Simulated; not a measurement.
# Al4SbP3: the band gap up the ladder of functionals

An exercise on one series of results from a longer session: the logs are not shown, and one member is left open.

Code: an electronic-structure code. PAW datasets, plane waves. The cell comes from a prototype generator: it can be a known phase or a hypothetical one. Spin polarisation is off.

### The cell

The cell was relaxed beforehand with r2SCAN.

It is trigonal, P3m1 (No. 156); a = 3.983 Å, c = 13.143 Å in the conventional setting, 22.57 Å³ an atom. Near P stand 4 Al at 2.39–2.41 Å; near P stand 4 Al at 2.37–2.42 Å; near P stand 4 Al at 2.39–2.42 Å; near Sb stand 4 Al at 2.56–2.65 Å; near Al stand 4 P at 2.39–2.42 Å.

Coordinates:

```xyz
8
Lattice="3.9826 0.0000 0.0000 -1.9913 3.4490 0.0000 0.0000 0.0000 13.1432" Properties=species:S:1:pos:R:3 pbc="T T T"
P     1.9913    1.1497   -0.1467
P     1.9913    1.1497    6.7320
P     0.0000    2.2994    9.8604
Sb    0.0000    2.2994    3.2407
Al    1.9913    1.1497   10.6099
Al    1.9913    1.1497    4.3574
Al    0.0000    2.2994    7.4745
Al    0.0000    2.2994    0.5872
```

The first run:

File input.yaml:

```yaml
crystal:
  lattice:
    - [3.9826053947, 0.0, 0.0]
    - [-1.9913026973, 3.449037445, 0.0]
    - [0.0, 0.0, 13.1431868747]
  atoms:
    - { symbol: P, position: [0.6666666667, 0.3333333333, -0.0111633681] }
    - { symbol: P, position: [0.6666666667, 0.3333333333, 0.5122010418] }
    - { symbol: P, position: [0.3333333333, 0.6666666667, 0.7502310487] }
    - { symbol: Sb, position: [0.3333333333, 0.6666666667, 0.2465702571] }
    - { symbol: Al, position: [0.6666666667, 0.3333333333, 0.8072580408] }
    - { symbol: Al, position: [0.6666666667, 0.3333333333, 0.3315292897] }
    - { symbol: Al, position: [0.3333333333, 0.6666666667, 0.5686949395] }
    - { symbol: Al, position: [0.3333333333, 0.6666666667, 0.0446787505] }
kpoints:
  mp_grid: { grid: [12, 12, 2] }
  band_path:
    path:
      - [[0.0, 0.0, 0.0], [0.5, -5.949211126393e-18, -4.669564276733e-18], [0.3333333333333, 0.3333333333333, -3.113042851155e-18], [0.0, 0.0, 0.0], [3.674470328557e-36, -4.920024229876e-37, 0.5], [0.5, -5.842032553901e-18, 0.5], [0.3333333333333, 0.3333333333333, 0.5], [3.674470328557e-36, -4.920024229876e-37, 0.5]]
      - [[0.5, -5.842032553901e-18, 0.5], [0.5, -5.949211126393e-18, -4.669564276733e-18]]
      - [[0.3333333333333, 0.3333333333333, 0.5], [0.3333333333333, 0.3333333333333, -3.113042851155e-18]]
    npoints: 10
hamiltonian:
  xc: pbe
scf:
  occupations: { method: fermi_dirac, width: 0.02 }
  n_extra_bands: 6
output:
  forces: true
  stress: true
  eigenvalues: true
```

On the command line:

```bash
dft run input.yaml --threads 4 --pin off --max-ram 6451MiB --backend cpu --events-out ev --progress --plain --runs-dir out
```

Steps of the session up to this table: PBE bands along the symmetry lines; Single point with r2SCAN; HSE06; PBE+SOC at the same geometry; PBE0.

One table of the session follows, with a row left open; its other results are not shown here.

```
  level  gap (eV)
    PBE         ?
 r2SCAN      0.62
  HSE06      0.93
PBE+SOC      0.16
   PBE0      1.58
```

Estimate the missing values for PBE.

As computed: gap (eV): 0.37. In the column «gap (eV)» it lies between PBE+SOC (0.16) and r2SCAN (0.62).

Meshes: PBE 12×12×2, r2SCAN 12×12×2, HSE06 6×6×2, PBE+SOC 12×12×2, PBE0 6×6×2

What this shows: The gap runs from 0.16 eV (PBE+SOC) to 1.58 eV (PBE0). PBE reaches 40 % of the HSE06 value, and r2SCAN 67 %. PBE0 lies 0.66 eV above HSE06, which differs from it by screening the long-range exchange.

Caveats from the session: Warnings in the runs' records: stress exchange threshold loose, stress scf threshold loose.

Time and hardware: 5 timed runs behind this (inputs of 8 atoms) took 19 s to 7.6 min of wall time each (median 70 s), on 4 threads of Intel Xeon at 2.5 GHz (Skylake/Cascade Lake). For example: PBE band structure, 19 s; r2SCAN single point, 22 s; HSE06 single point, 6.3 min; PBE0 single point, 7.6 min. Each time covers all that its run computed. The hosts were shared, so the times are rough. The program was a development build.
